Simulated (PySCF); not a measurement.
# C4H7FO2S: runs on many settings, part 2 of 2

PySCF 2.14.0. Atoms count from 0. The steps go on from the part before.

### Step 4. Ultraviolet spectrum: KT3/IGLO-II

What the job is given:

```
{"job": {"kind": "uv", "xc": "KT3", "basis": "IGLO-II", "nstates": 12, "ntriplets": 5, "tda": true, "scf": {"conv": 1e-08}}, "charge": 0, "multiplicity": 1}
C      2.355600     0.065053     0.457091
O      1.146379    -0.611880     0.777106
C      0.134717    -0.376581    -0.091041
F      0.459469    -0.784595    -1.361424
C     -1.241746    -0.873119     0.328534
C     -2.026084     0.336550    -0.166118
S     -0.512987     1.436365    -0.190645
O     -0.323127     1.989983    -1.523135
H      2.174934     1.141709     0.373812
H      2.770268    -0.306291    -0.482595
H      3.040002    -0.139648     1.275651
H     -1.267605    -0.975842     1.411899
H     -1.515082    -1.823023    -0.130212
H     -2.384721     0.230471    -1.186121
H     -2.814429     0.698836     0.485285
```

Level: TDA KT3/IGLO-II, vertical, gas phase, core orbitals frozen in the response.

The log of the run:

```text
final grid: 128208 points
cycle   1  E = -813.3535915525  dE =  1.374e+00  |g| = 1.365e+00  |ddm| = 3.300e+00
cycle   2  E = -809.5318385729  dE =  3.822e+00  |g| = 3.989e+00  |ddm| = 5.217e+00
cycle   3  E = -813.4934247262  dE = -3.962e+00  |g| = 9.082e-01  |ddm| = 5.007e+00
cycle   4  E = -813.6577609641  dE = -1.643e-01  |g| = 3.891e-01  |ddm| = 1.182e+00
cycle   5  E = -813.6844930661  dE = -2.673e-02  |g| = 1.275e-01  |ddm| = 3.705e-01
cycle   6  E = -813.6872892009  dE = -2.796e-03  |g| = 5.386e-02  |ddm| = 1.280e-01
cycle   7  E = -813.6878196205  dE = -5.304e-04  |g| = 2.299e-02  |ddm| = 4.430e-02
cycle   8  E = -813.6879269091  dE = -1.073e-04  |g| = 6.453e-03  |ddm| = 2.202e-02
cycle   9  E = -813.6879346752  dE = -7.766e-06  |g| = 1.694e-03  |ddm| = 5.303e-03
cycle  10  E = -813.6879351049  dE = -4.297e-07  |g| = 9.220e-04  |ddm| = 2.046e-03
cycle  11  E = -813.6879352808  dE = -1.759e-07  |g| = 2.409e-04  |ddm| = 1.081e-03
cycle  12  E = -813.6879352952  dE = -1.443e-08  |g| = 6.001e-05  |ddm| = 3.139e-04
cycle  13  E = -813.6879352957  dE = -4.900e-10  |g| = 4.114e-05  |ddm| = 7.938e-05
converged SCF energy = -813.6879352957

Static polarisability (au): isotropic 70.467, principal 56.345 74.076 80.979

Singlet excitations
state   eV       nm        f      main configurations
  1   4.8894    253.6   0.02495   H->L 0.74, H->L+1 0.23
  2   5.0090    247.5   0.00722   H->L+1 0.74, H->L 0.21
  3   5.8263    212.8   0.00126   H-1->L+1 0.87, H-1->L 0.09
  4   5.9422    208.7   0.00535   H->L+2 0.66, H-1->L 0.20, H-1->L+1 0.09
  5   5.9996    206.7   0.01821   H->L+3 0.47, H-1->L 0.24, H->L+2 0.24
  6   6.4239    193.0   0.01557   H->L+4 0.39, H->L+3 0.29, H-1->L 0.14
  7   6.7342    184.1   0.01274   H->L+4 0.51, H-2->L 0.12, H->L+5 0.11
  8   6.8755    180.3   0.00934   H->L+5 0.66, H-2->L 0.25
  9   6.9113    179.4   0.00215   H-1->L+2 0.77, H->L+5 0.10, H-1->L+3 0.09
 10   7.0326    176.3   0.00825   H->L+6 0.49, H-2->L 0.32
 11   7.1282    173.9   0.03596   H-1->L+3 0.60, H-1->L+2 0.08, H-2->L 0.08
 12   7.2093    172.0   0.00314   H-2->L+1 0.56, H->L+6 0.17, H->L+7 0.10

Triplet excitations (Tamm-Dancoff, eV): 4.0908 4.4702 4.9373 5.5006 5.7403
```

Wall time 48 s (1 thread of Arm Neoverse V1, shared host); peak memory 0.72 GiB.

Frontier orbitals and where they lie:

| orbital | eV | atoms |
| --- | --- | --- |
| HOMO−3 | -8.79 | F3 30 %, C4 17 %, O7 15 % |
| HOMO−2 | -7.73 | O1 54 %, H9 9 %, F3 8 % |
| HOMO−1 | -6.30 | O7 48 %, O1 14 %, C5 13 % |
| HOMO | -5.37 | O7 46 %, S6 27 %, C2 10 % |
| LUMO | -0.86 | S6 44 %, C2 13 %, C5 13 % |
| LUMO+1 | -0.56 | S6 48 %, C2 10 %, O7 9 % |
| LUMO+2 | 0.55 | H11 12 %, S6 11 %, C5 10 % |

With each of the 12 states as a Gaussian band of 0.4 eV half-width at 1/e, the curve within the window shown has maxima at 252 nm (ε 1,300), 177 nm (ε 2,600) L/(mol cm). Beyond the last state computed it falls off for lack of states. The curve at chosen wavelengths:

nm, ε (L/mol/cm) and a bar:
```
      165        793 ########
      170       1831 #####################
      175       2530 ##############################
      180       2447 #############################
      185       1972 #######################
      190       1571 ##################
      195       1377 ################
      199       1328 ###############
      204       1280 ##############
      209       1129 ############
      214        866 #########
      219        593 ######
      224        427 ####
      229        431 ####
      234        592 ######
      239        847 #########
      244       1098 ############
      249       1256 ##############
      254       1273 ##############
      258       1190 #############
      263        999 ###########
      268        767 ########
      273        544 #####
      278        360 ###
      283        223 #
      288        131
```

Leading natural transition orbitals of singlet state 11: the hole lies on O7 53 %; C5 12 %; O1 11 %; the particle on H11, H14 about 14 % each; H8, H10 about 11 % each; C2 9 %.

Leading natural transition orbitals of singlet state 1: the hole lies on O7 50 %; S6 20 %; C2 10 %; the particle on S6 35 %; O7 13 %; C5 11 %.

Ground-state properties from the same run:

```
           property  computed
  dipole moment (D)      3.06
polarisability (Å³)     10.44
 HOMO–LUMO gap (eV)      4.51
      −ε(HOMO) (eV)      5.37
```

Orbitals, density, ELF and potential are computed afterwards from the orbital file.

Frontier orbitals at KT3/IGLO-II, with the share of their density that lies nearest to each atom:

| orbital | energy (eV) | lies on |
| --- | --- | --- |
| HOMO | -5.37 | O7 47 %; S6 24 %; C2 10 % |
| LUMO | -0.86 | S6 40 %; O7 13 %; C2, C5 about 12 % each |

ELF in a plane through or near 6 of the atoms.

Ten even steps from ' ' (0.00) to '@' (0.89):
```
                                                        
                                                        
                                                        
                                                        
                                                        
                    ::::      ..::::..                  
          ..      ==%%%%==  ..++####++::                
        --**==::  ++@@@@**..==**--**++::                
        ++##%%##==**##**%%++@@%%--==%%==..              
        ::++##**::++######::==##**@@%%**==--..          
          ::++++--++--..**@@@@--::++::**##++..          
            ::++%%%%--  --%%%%**######@@%%**..          
            ..--####..  ::++++==++----====--            
              ::==::    ::++%%%%**..                    
                        ++%%**==%%++                    
                      ..++@@@@@@@@**..                  
                        ::**####**::                    
                            ....                        
                                                        
                                                        
```
The map spans 11.5 Å across and 10.1 Å up, centred on the molecule. Atoms in the plane (x, y in Å): C0 (-2.4, 0.1), O1 (-1.2, 0.9), C2 (-0.1, 0.3), C4 (1.2, 1.0), C5 (2.0, -0.3), O7 (0.5, -2.5).

log10 of the density (e/Å³) in the same plane.

Ten even steps from ' ' (-4.0) to '@' (1.6):
```
                                                        
                                                        
                                                        
                            ............                
                ....::::::::::--------::....            
          ......::----==------==++====--::..            
      ..::------==++++**++==++******++==--::..          
    ..::--======++**####**++****####**++==--::..        
    ..--==++******##%%%%########@@##**++====--::..      
    ..--==++**##@@########%%##########****++==::..      
    ..::==++**##%%##******####****##%%##**++==--..      
      ..--==++******++++++**##******####**++==--..      
        ::--====++++====++**####****++++++==--::..      
        ..::----====--==++**####**++====----::..        
            ..::::::::==++##%%%%##++==--::....          
                ....::--++**##%%##++==::..              
                    ..::==++++++++==--..                
                      ..::--------::..                  
                          ..::::....                    
                                                        
```
The map spans 11.5 Å across and 10.1 Å up, centred on the molecule. Atoms in the plane (x, y in Å): C0 (-2.4, 0.1), O1 (-1.2, 0.9), C2 (-0.1, 0.3), C4 (1.2, 1.0), C5 (2.0, -0.3), O7 (0.5, -2.5).

On the surface of density 0.002 e/bohr³ the electrostatic potential runs from -1.82 V near O7 to 1.16 V near H11.

### Step 5. TDDFT and polarisability: PBE0/aug-cc-pVDZ

Settings changed since step 4:

```diff
@@ -1,2 +1,2 @@
-{"job": {"kind": "uv", "xc": "KT3", "basis": "IGLO-II", "nstates": 12, "ntriplets": 5, "tda": true, "scf": {"conv": 1e-08}}, "charge": 0, "multiplicity": 1}
+{"job": {"kind": "uv", "xc": "PBE0", "basis": "aug-cc-pVDZ", "nstates": 1, "ntriplets": 5, "tda": false, "scf": {"damp": 0.1, "conv": 1e-08}}, "charge": 0, "multiplicity": 1}
 C      2.355600     0.065053     0.457091
```

With the program's defaults for keys left out, this is: TDDFT PBE0/aug-cc-pVDZ, vertical, gas phase, core orbitals frozen in the response.

The log of the run:

```text
damping 0.10 in the first 6 cycles
final grid: 128208 points
cycle   1  E = -804.3055740264  dE =  1.535e+00  |g| = 1.057e+00  |ddm| = 8.750e+00
cycle   2  E = -803.5005023591  dE =  8.051e-01  |g| = 2.230e+00  |ddm| = 4.452e+00
cycle   3  E = -802.4181481743  dE =  1.082e+00  |g| = 3.133e+00  |ddm| = 7.233e+00
cycle   4  E = -790.9221180907  dE =  1.150e+01  |g| = 5.618e+00  |ddm| = 1.481e+01
cycle   5  E = -685.4009106846  dE =  1.055e+02  |g| = 1.741e+01  |ddm| = 4.077e+02
cycle   6  E = -664.5543792046  dE =  2.085e+01  |g| = 1.724e+01  |ddm| = 4.080e+02
cycle   7  E = -589.8368627105  dE =  7.472e+01  |g| = 2.033e+01  |ddm| = 2.018e+02
cycle   8  E = -712.1387273227  dE = -1.223e+02  |g| = 1.294e+01  |ddm| = 2.552e+02
cycle   9  E = -736.9314986192  dE = -2.479e+01  |g| = 1.180e+01  |ddm| = 2.358e+02
cycle  10  E = -784.5035969317  dE = -4.757e+01  |g| = 8.123e+00  |ddm| = 4.431e+01
cycle  11  E = -789.0290536666  dE = -4.525e+00  |g| = 6.816e+00  |ddm| = 2.494e+01
cycle  12  E = -802.7337145784  dE = -1.370e+01  |g| = 2.639e+00  |ddm| = 1.790e+01
cycle  13  E = -804.2960671626  dE = -1.562e+00  |g| = 1.010e+00  |ddm| = 5.551e+00
cycle  14  E = -804.3914145597  dE = -9.535e-02  |g| = 8.038e-01  |ddm| = 3.028e+00
cycle  15  E = -804.5207170375  dE = -1.293e-01  |g| = 1.758e-01  |ddm| = 1.512e+00
cycle  16  E = -804.5264604424  dE = -5.743e-03  |g| = 6.944e-02  |ddm| = 4.362e-01
cycle  17  E = -804.5275418165  dE = -1.081e-03  |g| = 1.494e-02  |ddm| = 1.499e-01
cycle  18  E = -804.5275873985  dE = -4.558e-05  |g| = 5.279e-03  |ddm| = 3.269e-02
cycle  19  E = -804.5275923271  dE = -4.929e-06  |g| = 1.588e-03  |ddm| = 1.121e-02
cycle  20  E = -804.5275929124  dE = -5.853e-07  |g| = 4.392e-04  |ddm| = 3.923e-03
cycle  21  E = -804.5275929546  dE = -4.216e-08  |g| = 1.318e-04  |ddm| = 1.203e-03
cycle  22  E = -804.5275929587  dE = -4.152e-09  |g| = 4.548e-05  |ddm| = 4.099e-04
converged SCF energy = -804.5275929587

Static polarisability (au): isotropic 77.331, principal 64.264 81.620 86.110

Singlet excitations
state   eV       nm        f      main configurations
  1   5.0922    243.5   0.02909   H->L 0.79

Triplet excitations (Tamm-Dancoff, eV): 4.2869 4.7607 5.2244 5.6538 5.8458
```

It took 63 s on 1 thread of Arm Neoverse V1, shared host; peak memory 1.1 GiB.

In short: HOMO -6.69 eV, LUMO -0.28 eV; lowest singlet 5.09 eV.

### Step 6. Ultraviolet spectrum: KT2/pcseg-1

Settings changed since step 5:

```diff
@@ -1,2 +1,2 @@
-{"job": {"kind": "uv", "xc": "PBE0", "basis": "aug-cc-pVDZ", "nstates": 1, "ntriplets": 5, "tda": false, "scf": {"damp": 0.1, "conv": 1e-08}}, "charge": 0, "multiplicity": 1}
+{"job": {"kind": "uv", "xc": "KT2", "basis": "pcseg-1", "nstates": 12, "ntriplets": 5, "tda": false}, "charge": 0, "multiplicity": 1}
 C      2.355600     0.065053     0.457091
```

Level: TDDFT KT2/pcseg-1, vertical, gas phase, core orbitals frozen in the response.

The log of the run:

```text
coarse grid: 13568 points
cycle   1  E = -813.8062745625  dE =  1.402e+00  |g| = 1.180e+00  |ddm| = 4.192e+00
cycle   2  E = -810.3984686829  dE =  3.408e+00  |g| = 3.716e+00  |ddm| = 6.775e+00
cycle   3  E = -813.9475545676  dE = -3.549e+00  |g| = 7.565e-01  |ddm| = 6.500e+00
cycle   4  E = -814.0591043472  dE = -1.115e-01  |g| = 3.481e-01  |ddm| = 1.429e+00
cycle   5  E = -814.0835205264  dE = -2.442e-02  |g| = 9.333e-02  |ddm| = 4.778e-01
cycle   6  E = -814.0853092495  dE = -1.789e-03  |g| = 3.845e-02  |ddm| = 1.258e-01
cycle   7  E = -814.0856006945  dE = -2.914e-04  |g| = 1.648e-02  |ddm| = 4.485e-02
cycle   8  E = -814.0856599558  dE = -5.926e-05  |g| = 4.631e-03  |ddm| = 2.280e-02
cycle   9  E = -814.0856641522  dE = -4.196e-06  |g| = 1.170e-03  |ddm| = 5.074e-03
final grid: 128208 points
cycle  10  E = -814.2420248305  dE = -8.450e-05  |g| = 3.035e-02  |ddm| = 6.645e-02
cycle  11  E = -814.2415397930  dE =  4.850e-04  |g| = 5.911e-02  |ddm| = 7.377e-02
cycle  12  E = -814.2421973396  dE = -6.575e-04  |g| = 4.572e-03  |ddm| = 5.031e-02
cycle  13  E = -814.2422012893  dE = -3.950e-06  |g| = 1.284e-03  |ddm| = 5.474e-03
cycle  14  E = -814.2422015727  dE = -2.833e-07  |g| = 5.899e-04  |ddm| = 2.178e-03
cycle  15  E = -814.2422016479  dE = -7.524e-08  |g| = 1.410e-04  |ddm| = 9.074e-04
cycle  16  E = -814.2422016524  dE = -4.484e-09  |g| = 3.207e-05  |ddm| = 2.126e-04
cycle  17  E = -814.2422016526  dE = -2.176e-10  |g| = 8.232e-06  |ddm| = 3.980e-05
converged SCF energy = -814.2422016526

Static polarisability (au): isotropic 68.973, principal 54.907 72.576 79.437

Singlet excitations
state   eV       nm        f      main configurations
  1   4.7953    258.6   0.02646   H->L 0.94
  2   4.9469    250.6   0.00051   H->L+1 0.94
  3   5.7530    215.5   0.00311   H-1->L+1 0.56, H-1->L 0.35
  4   5.9057    209.9   0.00492   H->L+2 0.46, H-1->L+1 0.34, H-1->L 0.17
  5   6.0382    205.3   0.01872   H->L+3 0.60, H->L+2 0.26, H-1->L 0.10
  6   6.4806    191.3   0.03041   H->L+3 0.29, H-1->L 0.18, H->L+2 0.14
  7   6.8014    182.3   0.00471   H->L+4 0.82
  8   6.9176    179.2   0.00120   H-2->L 0.36, H-1->L+2 0.36, H->L+5 0.19
  9   6.9643    178.0   0.00068   H->L+5 0.39, H-1->L+2 0.35, H-1->L+3 0.14
 10   7.0645    175.5   0.01943   H->L+6 0.30, H->L+5 0.29, H-2->L 0.25
 11   7.1480    173.5   0.04311   H-1->L+3 0.63, H-1->L+2 0.15, H-2->L+1 0.10
 12   7.2605    170.8   0.01275   H-2->L+1 0.58, H->L+6 0.26

Triplet excitations (Tamm-Dancoff, eV): 4.0359 4.4668 4.8605 5.4788 5.6680
```

It took 34 s on 1 thread of Arm Neoverse V1, shared host; peak memory 0.56 GiB.

In short: HOMO -5.37 eV, LUMO -0.92 eV; lowest singlet 4.80 eV.

### Step 7. Comparing the runs: spin-spin couplings

Couplings (Hz), each a mean over the pairs like the one named, with basis size and wall time:

```csv
run,C2–F3,C5–H13,C5–H14,C4–H12,C0–H8,C4–H11,C2–C4,functions,time
B97-2/pcseg-1,-291.0,147.8,142.5,142.1,142.2,138.6,52.8,151,27 s
PBE0/6-31G*,-300.9,163.7,154.5,154.8,152.5,153.0,59.1,130,24 s
```

### Step 8. Comparing the runs: electronic excitations

Excitations and ground-state properties, with basis size and wall time:

```csv
run,lowest singlet (eV),brightest (eV),f,gap (eV),α (Å³),μ (D),functions,time
KT3/IGLO-II,4.89,7.13,0.036,4.51,10.44,3.06,231,48 s
PBE0/aug-cc-pVDZ,5.09,5.09,0.029,6.41,11.46,3.43,251,63 s
KT2/pcseg-1,4.80,7.15,0.043,4.45,10.22,3.09,151,34 s
```

### Step 9. Results

What follows sums up all 2 parts.

| quantity | value |
| --- | --- |
| largest coupling of the table (B97-2/pcseg-1) | 1J(C,F) C2–F3, -291.0 Hz |
| lowest singlet (KT3/IGLO-II) | 4.89 eV (254 nm), f = 0.025 |
| brightest single state of those computed | state 11, 7.13 eV, f = 0.036 |
| lowest triplet | 4.09 eV |
| potential on the surface of density 0.002 e/bohr³, 1st and 99th percentile | -1.82 V and 1.16 V |
| range of J(C2,F3), mean over like pairs | -300.9 to -291.0 Hz |
| range of the lowest singlet | 4.80 to 5.09 eV |

What this shows: Single values in the summary come from the first sound run of each kind (B97-2/pcseg-1; KT3/IGLO-II), which need not be the best level. Of the pairs tabulated at B97-2/pcseg-1, C2–F3 couples most strongly (-291.0 Hz; Fermi contact -288.5 Hz). Couplings across rotatable bonds belong to this one conformer; where others are populated, the observed values are averages. The lowest singlet, at 4.89 eV, is HOMO→LUMO 0.74, HOMO→LUMO+1 0.23 and is weak; of the 12 states computed, the strongest absorption comes from state 11 at 7.13 eV. The lowest triplet lies 0.80 eV below the lowest singlet. At KT3/IGLO-II, states above −ε(HOMO) (5.37 eV) lie where TDDFT describes them poorly and they hang on the basis; the brightest is among them. The basis of KT3/IGLO-II has no diffuse functions, so Rydberg states are missing and the high states are unreliable. By nearest atom (KT3/IGLO-II), the HOMO sits on O7 47 %; S6 24 % and the LUMO on S6 40 %; O7 13 %. The coupling C2–F3, as a mean over pairs of its kind, runs from -300.9 Hz (PBE0/6-31G*) to -291.0 Hz (B97-2/pcseg-1). The lowest singlet runs from 4.80 eV (KT2/pcseg-1) to 5.09 eV (PBE0/aug-cc-pVDZ), while the orbital gap spans 4.45 to 6.41 eV. Some runs use the Tamm-Dancoff approximation and others full TDDFT, which shifts states apart from functional and basis. The lowest state need not be the same one in every run. The runs solved for a few states only, so the brightest column depends on that window. Couplings from bases without tight functions are rough.
